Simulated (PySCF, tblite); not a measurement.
# C₅H₁₃GeNSe: geometry, infrared bands and NMR shifts

What infrared bands and NMR shifts should C₅H₁₃GeNSe (`[SeH][GeH2][C@@H]1CCCCN1`) show?

Computed with tblite 0.8.0 and PySCF 2.14.0, with density-fitted response routines of our own, on a single molecule in the gas phase. Atoms count from 0, in the outputs and in this text.

### Step 1. Starting geometry

21 atoms, charge 0, multiplicity 1; geometry from: force field or distance geometry start.

Bonds of the start (Å): Se0–Ge1 2.34, Ge1–C2 1.95, C2–C3 1.49, C3–C4 1.47, C4–C5 1.48, C5–C6 1.50, C6–N7 1.45, N7–C2 1.44, Se0–H8 1.53, Ge1–H9 1.56, Ge1–H10 1.56, C2–H11 1.11, C3–H12 1.10, C3–H13 1.12, C4–H14 1.13, C4–H15 1.12, C5–H16 1.12, C5–H17 1.12, C6–H18 1.10, C6–H19 1.12, N7–H20 1.03.

### Step 2. Optimising the geometry with GFN2-xTB

The job: settings as JSON, then the geometry in Å.

```
{"job": {"kind": "relax", "xc": "GFN2-xTB", "basis": "xTB"}, "charge": 0, "multiplicity": 1}
Se     2.492800     1.915500    -0.069500
Ge     2.363900    -0.312100     0.634800
C      0.476000    -0.791000     0.656500
C      0.055400    -0.975900    -0.764100
C     -1.073200    -0.184900    -1.265100
C     -1.833700     0.644800    -0.297400
C     -1.625000     0.275000     1.140600
N     -0.197500     0.253900     1.379900
H      3.075800     1.976800    -1.485100
H      2.996000    -0.521700     2.043900
H      3.023200    -1.279300    -0.399900
H      0.323200    -1.746200     1.203100
H      0.934300    -0.784900    -1.403700
H     -0.180800    -2.065400    -0.903800
H     -0.685500     0.509900    -2.062200
H     -1.773800    -0.877100    -1.791000
H     -1.493600     1.710200    -0.406300
H     -2.911400     0.621800    -0.583800
H     -2.147400    -0.653800     1.426700
H     -2.024900     1.115200     1.765900
H      0.197300     1.186100     1.179900
```

On the command line:

```
$ OMP_NUM_THREADS=1 python probes_run.py task.json out
```

The driver reads the jobs from task.json and runs them one after another.

The program printed:

```text
step      E/eV     max force
  0    -689.67172    3.030
  1    -689.96390    0.891
  2    -690.03446    0.644
  3    -690.09810    0.401
  4    -690.12130    0.509
  5    -690.16004    0.421
  6    -690.18730    0.359
  7    -690.21397    0.365
  8    -690.23439    0.337
  9    -690.25315    0.295
 10    -690.27066    0.289
 11    -690.28501    0.229
 12    -690.29498    0.210
 13    -690.30268    0.171
 14    -690.30785    0.153
 15    -690.31126    0.132
 16    -690.31391    0.136
 17    -690.31647    0.148
 18    -690.31928    0.124
 19    -690.32212    0.118
 20    -690.32491    0.108
 21    -690.32774    0.111
 22    -690.33050    0.125
 23    -690.33297    0.134
 24    -690.33511    0.103
 25    -690.33693    0.099
 26    -690.33849    0.087
 27    -690.33995    0.095
 28    -690.34136    0.095
 29    -690.34275    0.098
 30    -690.34408    0.096
 31    -690.34526    0.079
 32    -690.34636    0.081
 33    -690.34755    0.093
 34    -690.34892    0.102
 35    -690.35043    0.090
 36    -690.35208    0.110
 37    -690.35398    0.141
 38    -690.35648    0.149
 39    -690.36007    0.133
 40    -690.36477    0.181
 41    -690.36989    0.189
 42    -690.37539    0.214
 43    -690.38222    0.225
 44    -690.39002    0.321
 45    -690.39644    0.281
 46    -690.40832    0.363
 47    -690.42313    0.306
 48    -690.45153    0.333
 49    -690.47385    0.356
 50    -690.47266    0.780
 51    -690.52874    0.592
 52    -690.55449    0.368
 53    -690.59773    0.507
 54    -690.61383    0.548
 55    -690.63480    0.443
 56    -690.66144    0.480
 57    -690.68236    0.573
 58    -690.70847    0.336
 59    -690.72966    0.356
 60    -690.74313    0.334
 61    -690.75474    0.257
 62    -690.76173    0.208
 63    -690.76863    0.221
 64    -690.77701    0.170
 65    -690.78155    0.183
 66    -690.78595    0.134
 67    -690.79040    0.189
 68    -690.79549    0.227
 69    -690.80147    0.237
 70    -690.80792    0.204
 71    -690.81347    0.143
 72    -690.81728    0.148
 73    -690.81986    0.120
 74    -690.82202    0.095
 75    -690.82387    0.090
 76    -690.82526    0.078
 77    -690.82618    0.069
 78    -690.82684    0.051
 79    -690.82740    0.051
 80    -690.82797    0.048
 81    -690.82856    0.057
 82    -690.82921    0.069
 83    -690.82985    0.062
 84    -690.83048    0.048
 85    -690.83113    0.061
 86    -690.83191    0.084
 87    -690.83284    0.074
 88    -690.83381    0.076
 89    -690.83474    0.062
 90    -690.83568    0.081
 91    -690.83667    0.089
 92    -690.83755    0.060
 93    -690.83818    0.052
 94    -690.83864    0.050
 95    -690.83914    0.068
 96    -690.83978    0.071
 97    -690.84036    0.046
 98    -690.84070    0.029
 99    -690.84085    0.026
100    -690.84098    0.030
101    -690.84115    0.025
102    -690.84134    0.027
103    -690.84152    0.027
104    -690.84168    0.023
105    -690.84181    0.021
106    -690.84194    0.022
107    -690.84206    0.024
108    -690.84219    0.022
109    -690.84232    0.024
110    -690.84246    0.022
111    -690.84256    0.021
112    -690.84263    0.018
113    -690.84270    0.018
114    -690.84278    0.025
115    -690.84289    0.028
116    -690.84301    0.027
117    -690.84313    0.020
118    -690.84324    0.020
119    -690.84335    0.019
120    -690.84347    0.032
121    -690.84361    0.035
122    -690.84376    0.026
123    -690.84390    0.023
124    -690.84402    0.020
125    -690.84411    0.022
126    -690.84417    0.018
127    -690.84423    0.021
128    -690.84429    0.020
129    -690.84437    0.018
130    -690.84443    0.016
131    -690.84445    0.013
132    -690.84447    0.009
```

The steps of the relaxation: (not every step is listed)

```tsv
step	energy from step 0 (eV)	largest force (eV/Å)
0	0.0000	3.0301
1	-0.2922	0.8912
2	-0.3627	0.6438
3	-0.4264	0.4012
4	-0.4496	0.5088
5	-0.4883	0.4214
6	-0.5156	0.3592
7	-0.5422	0.3651
8	-0.5627	0.3367
19	-0.6504	0.1185
30	-0.6724	0.0962
41	-0.6982	0.1894
52	-0.8828	0.3683
63	-1.0969	0.2211
74	-1.1503	0.0954
85	-1.1594	0.0610
96	-1.1681	0.0714
107	-1.1703	0.0244
118	-1.1715	0.0202
127	-1.1725	0.0208
128	-1.1726	0.0199
129	-1.1726	0.0181
130	-1.1727	0.0158
131	-1.1727	0.0128
132	-1.1727	0.0095
```

Close pairs (by a distance rule), those that changed most:

```tsv
bond	before (Å)	after (Å)	change (Å)
Se0–H8	1.532	1.441	-0.091
C3–C4	1.466	1.528	+0.062
Ge1–C2	1.948	2.004	+0.056
Ge1–H9	1.559	1.505	-0.054
C4–C5	1.484	1.529	+0.044
Ge1–H10	1.562	1.523	-0.040
C4–H14	1.126	1.092	-0.034
C5–C6	1.499	1.533	+0.033
```

The next job starts from the end point, and lists it.

### Step 3. Harmonic vibrations with GFN2-xTB

The job: settings as JSON, then the geometry in Å.

```
{"job": {"kind": "ir", "xc": "GFN2-xTB", "basis": "xTB"}, "charge": 0, "multiplicity": 1}
Se     3.332463     1.543069     0.092663
Ge     2.462824    -0.503421     0.825379
C      0.505707    -0.614888     0.409653
C      0.147712    -0.450887    -1.062496
C     -1.372272    -0.466666    -1.222052
C     -2.005211     0.595337    -0.323083
C     -1.548176     0.395068     1.125968
N     -0.100549     0.394778     1.254342
H      3.071088     1.269642    -1.297936
H      2.692094    -0.508717     2.312596
H      3.311893    -1.614162     0.222287
H      0.148464    -1.589293     0.758988
H      0.540790     0.506119    -1.425640
H      0.605227    -1.252153    -1.649929
H     -1.642507    -0.286512    -2.265077
H     -1.751195    -1.452398    -0.939752
H     -1.699186     1.588733    -0.663312
H     -3.093570     0.539673    -0.379251
H     -1.910144    -0.568750     1.497889
H     -1.949460     1.183445     1.767714
H      0.245087     1.308924     0.960575
```

The program printed:

```text
mode    cm-1     km/mol
  1      33.1      0.22
  2      51.5      2.67
  3     111.6     12.74
  4     135.8      3.90
  5     145.2      3.38
  6     244.9      8.13
  7     251.1      1.22
  8     266.4     19.39
  9     319.7      5.94
 10     377.3     43.12
 11     434.0      6.05
 12     446.2      0.28
 13     511.9     10.65
 14     530.2     25.86
 15     603.7    231.20
 16     658.0     54.38
 17     710.1    171.04
 18     797.3    238.99
 19     838.5     16.77
 20     868.1     47.66
 21     899.0     17.23
 22     924.3     48.28
 23     941.2      4.14
 24     973.2      1.13
 25     995.6     21.13
 26    1075.8      1.64
 27    1091.6     12.07
 28    1104.0      9.56
 29    1118.1      8.37
 30    1130.5     16.02
 31    1192.4     15.31
 32    1205.1      5.20
 33    1238.2      5.95
 34    1262.3      4.73
 35    1285.1      1.59
 36    1320.6      5.70
 37    1330.5      1.24
 38    1344.4      8.40
 39    1346.5      0.60
 40    1416.9     49.25
 41    1474.8      0.61
 42    1479.3      0.58
 43    1485.1      1.06
 44    1496.1      0.17
 45    1820.6    387.33
 46    1975.3    282.00
 47    2039.3    492.01
 48    2907.6     21.85
 49    2918.9     57.26
 50    2947.4     13.03
 51    2947.7     40.97
 52    2957.6     10.16
 53    2968.0     47.30
 54    2969.0    103.57
 55    2976.1     81.31
 56    2987.8     83.51
 57    3286.2     16.10
```

The strongest bands and the atoms that carry them (share of the mass-weighted mode):

```tsv
cm⁻¹	km/mol	atoms
604	231.2	H10 82 %
710	171.0	C2 33 %, H9 14 %
797	239.0	H9 49 %, H10 47 %
1821	387.3	H10 92 %
1975	282.0	H9 89 %
2039	492.0	H8 96 %
2969	103.6	H14 42 %, H16 31 %
2988	83.5	H17 81 %
```

### Step 4. NMR shieldings: PBE0/pcSseg-1

Settings changed since step 3:

```diff
@@ -1,2 +1,2 @@
-{"job": {"kind": "ir", "xc": "GFN2-xTB", "basis": "xTB"}, "charge": 0, "multiplicity": 1}
+{"job": {"kind": "nmr", "xc": "PBE0", "basis": "pcSseg-1"}, "charge": 0, "multiplicity": 1}
 Se     3.332463     1.543069     0.092663
```

Method: GIAO PBE0/pcSseg-1 NMR shielding, non-relativistic, gas phase.

The program printed:

```text
coarse grid: 77904 points
cycle   1  E = -4730.2384771062  dE = -7.926e-01  |g| = 1.123e+00  |ddm| = 4.259e+00
cycle   2  E = -4730.2103584531  dE =  2.812e-02  |g| = 1.022e+00  |ddm| = 1.209e+00
cycle   3  E = -4730.3243257037  dE = -1.140e-01  |g| = 2.019e-01  |ddm| = 8.360e-01
cycle   4  E = -4730.3307962026  dE = -6.470e-03  |g| = 4.607e-02  |ddm| = 1.990e-01
cycle   5  E = -4730.3311368466  dE = -3.406e-04  |g| = 1.243e-02  |ddm| = 5.075e-02
cycle   6  E = -4730.3311702631  dE = -3.342e-05  |g| = 2.476e-03  |ddm| = 1.418e-02
cycle   7  E = -4730.3311713398  dE = -1.077e-06  |g| = 7.261e-04  |ddm| = 3.403e-03
final grid: 162984 points
cycle   8  E = -4730.3313084392  dE = -1.052e-07  |g| = 9.150e-04  |ddm| = 3.216e-03
cycle   9  E = -4730.3313083106  dE =  1.286e-07  |g| = 1.242e-03  |ddm| = 2.294e-03
cycle  10  E = -4730.3313086201  dE = -3.095e-07  |g| = 8.734e-05  |ddm| = 1.262e-03
cycle  11  E = -4730.3313086215  dE = -1.399e-09  |g| = 1.547e-05  |ddm| = 9.194e-05
cycle  12  E = -4730.3313086215  dE = -5.639e-11  |g| = 5.991e-06  |ddm| = 2.063e-05
converged SCF energy = -4730.3313086215

GIAO shielding tensors (ppm)
atom      isotropic    diamagn.    paramagn.     s11        s22        s33       span
  0 Se    2340.494    3000.462    -659.968   2100.771   2210.107   2710.602    609.831
  1 Ge    1424.762    2753.077   -1328.315   1259.740   1461.981   1552.565    292.825
  2 C      130.466     249.127    -118.662    118.070    127.483    145.844     27.774
  3 C      154.238     248.479     -94.241    142.916    156.631    163.167     20.251
  4 C      156.787     246.689     -89.902    151.452    157.522    161.389      9.937
  5 C      154.511     248.862     -94.351    141.896    155.774    165.863     23.967
  6 C      133.767     244.236    -110.468    119.952    126.190    155.160     35.207
  7 N      203.931     322.421    -118.490    180.394    189.019    242.380     61.986
  8 H       31.981      30.639       1.342     21.103     27.314     47.527     26.424
  9 H       27.210      28.041      -0.831     20.193     22.249     39.188     18.996
 10 H       26.560      27.829      -1.269     18.784     21.914     38.981     20.197
 11 H       29.037      32.763      -3.727     26.272     28.715     32.123      5.851
 12 H       30.293      33.101      -2.808     24.779     31.139     34.959     10.180
 13 H       30.275      31.836      -1.561     24.787     29.821     36.217     11.431
 14 H       29.713      29.746      -0.032     24.798     27.306     37.036     12.239
 15 H       30.114      30.888      -0.774     26.443     28.052     35.846      9.403
 16 H       30.463      31.049      -0.586     27.737     28.246     35.408      7.670
 17 H       30.185      29.255       0.931     25.868     27.242     37.446     11.578
 18 H       29.025      30.198      -1.173     24.185     28.033     34.858     10.673
 19 H       28.518      29.138      -0.619     23.180     27.208     35.167     11.987
 20 H       30.913      35.055      -4.142     21.854     33.496     37.389     15.534
```

Run time: 82 s. Hardware: 1 thread of Arm Neoverse V2, shared host; peak memory 1.2 GiB.

Shifts follow as δ = σ(reference) − σ, with reference shieldings (ppm) from runs at the same level and on the same kind of geometry: ¹H TMS 31.72, ¹³C TMS 186.9, ¹⁵N NH3 267.7, ⁷⁷Se Me2Se 1758, ⁷³Ge GeMe4 1331. The references are single molecules in the gas phase, so shifts against H2O, NH3, PH3, H3PO4 or CFCl3 are not on the usual liquid scales and can be off by tens of ppm.

```tsv
atoms	environment	σ (ppm)	δ (ppm)
C2	sp3 CH bonded to Ge and N	130.5	56.5
C6	sp3 CH2 bonded to N	133.8	53.2
C3	sp3 CH2 in a ring	154.2	32.7
C5	sp3 CH2 in a ring	154.5	32.4
C4	sp3 CH2 in a ring	156.8	30.1
H10	hydrogen on a germanium bonded to C, Se	26.56	5.16
H9	hydrogen on a germanium bonded to C, Se	27.21	4.51
H19	hydrogen on an sp3 CH2 bonded to N	28.52	3.20
H18	hydrogen on an sp3 CH2 bonded to N	29.03	2.69
H11	hydrogen on an sp3 CH bonded to Ge and N	29.04	2.68
H14	hydrogen on an sp3 CH2 in a ring	29.71	2.00
H15	hydrogen on an sp3 CH2 in a ring	30.11	1.60
H17	hydrogen on an sp3 CH2 in a ring	30.19	1.53
H13	hydrogen on an sp3 CH2 in a ring	30.27	1.44
H12	hydrogen on an sp3 CH2 in a ring	30.29	1.42
H16	hydrogen on an sp3 CH2 in a ring	30.46	1.25
H20	hydrogen on an amine nitrogen	30.91	0.80
H8	hydrogen on a selenium bonded to Ge	31.98	-0.26
Se0	selenium bonded to Ge, H	2340	-582
Ge1	germanium bonded to C, Se, 2 H	1425	-94
N7	amine nitrogen	203.9	63.8
```

The run also stored atomic charges by several schemes (e):

```tsv
atoms	Mulliken	IAO	Hirshfeld	ESP fit
Se0	-0.37	-0.23	-0.10	-0.24
Ge1	0.48	0.51	0.29	0.08
C2	-0.39	-0.22	-0.06	0.02
C3	-0.15	-0.27	-0.08	-0.19
C4	-0.21	-0.25	-0.07	-0.11
C5	-0.24	-0.28	-0.08	-0.01
C6	-0.03	-0.15	-0.03	-0.04
N7	-0.46	-0.41	-0.17	-0.65
```

Mayer bond orders: Se0–Ge1 0.98, Ge1–C2 0.86, C2–C3 0.97, C3–C4 1.04, C4–C5 1.03, C5–C6 1.02, C6–N7 1.00, N7–C2 0.96.

Ring of atoms C2, C3, C4, C5, C6, N7: NICS(0) -0.8, NICS(1) -1.6, NICS(1)zz 4.2 ppm (means of both faces).

Orbitals, density, ELF and potential are computed afterwards from the orbital file.

Frontier orbitals at PBE0/pcSseg-1, with the share of their density that lies nearest to each atom:

```tsv
orbital	energy (eV)	lies on
HOMO	-6.31	N7 48 %; Se0 8 %; C2, C3, C5 about 6 % each
LUMO	0.30	Se0 32 %; Ge1 27 %; H10 13 %
```

ELF in a plane through or near 5 of the atoms.

Values, 10 rows by 14 columns:
```
0.00 0.00 0.00 0.00 0.00 0.00 0.00 0.00 0.00 0.00 0.00 0.00 0.00 0.00
0.00 0.00 0.00 0.00 0.00 0.00 0.00 0.00 0.00 0.02 0.00 0.00 0.00 0.00
0.00 0.00 0.00 0.00 0.00 0.09 0.84 0.13 0.40 0.98 0.38 0.00 0.00 0.00
0.00 0.00 0.01 0.07 0.02 0.07 0.91 0.61 0.56 0.84 0.14 0.00 0.00 0.00
0.00 0.00 0.11 0.58 0.32 0.14 0.68 0.55 0.36 0.59 0.06 0.09 0.00 0.00
0.00 0.01 0.12 0.17 0.68 0.70 0.20 0.34 0.08 0.32 0.65 0.83 0.00 0.00
0.00 0.00 0.13 0.73 0.24 0.28 0.52 0.57 0.63 0.76 0.03 0.01 0.00 0.00
0.00 0.00 0.63 1.00 1.00 0.03 0.80 0.57 0.32 0.46 0.04 0.00 0.00 0.00
0.00 0.00 0.01 0.45 0.47 0.00 0.02 0.02 0.01 0.03 0.00 0.00 0.00 0.00
0.00 0.00 0.00 0.00 0.00 0.00 0.00 0.00 0.00 0.00 0.00 0.00 0.00 0.00
```
The map spans 12.0 Å across and 9.5 Å up, centred on the molecule. Atoms in the plane (x, y in Å): Ge1 (-2.6, -0.5), C2 (-0.6, -0.2), C3 (0.0, 1.1), C4 (1.5, 1.1), H9 (-3.0, -1.9).

On the surface of density 0.002 e/bohr³ the electrostatic potential runs from -1.44 V near N7 to 1.05 V near H8.

### Step 5. Results

| quantity | value |
| --- | --- |
| strongest single infrared mode (GFN2-xTB) | 2039 cm⁻¹, 492 km/mol |
| zero-point energy (GFN2-xTB) | 104.6 kcal/mol |
| ¹³C shifts against TMS (PBE0/pcSseg-1) | 56.5, 53.2, 32.7, 32.4, 30.1 ppm |
| ¹H shifts against TMS (PBE0/pcSseg-1) | 5.16, 4.51, 3.20, 2.69, 2.68, 2.00, 1.60, 1.53, 1.44, 1.42, 1.25, 0.80, -0.26 ppm |
| ⁷⁷Se shifts against Me2Se (PBE0/pcSseg-1) | -582 ppm |
| ⁷³Ge shifts against GeMe4 (PBE0/pcSseg-1) | -94 ppm |
| ¹⁵N shifts against NH3 (PBE0/pcSseg-1) | 63.8 ppm |
| surface potential, least and greatest | -1.44 V and 1.05 V |

Over 132 steps the energy fell by 1.173 eV; of the close pairs, Se0–H8 changed most, 1.532 to 1.441 Å. All 57 modes are real, so the xTB geometry is a minimum. The strongest single mode, at 2039 cm⁻¹, moves mainly H8. Unscaled tight-binding wavenumbers are off by several per cent, some by more. Its intensities can rank the bands wrongly. C2 (sp3 CH bonded to Ge and N) lies farthest downfield among carbon, at 56.5 ppm; pulled downfield by the heteroatom. At PBE0/pcSseg-1: The widest tensor belongs to Se0: span 610 ppm, with a paramagnetic part of -660 ppm. Spin-orbit coupling is left out, which matters for shieldings and couplings at and beside the heavy atoms.
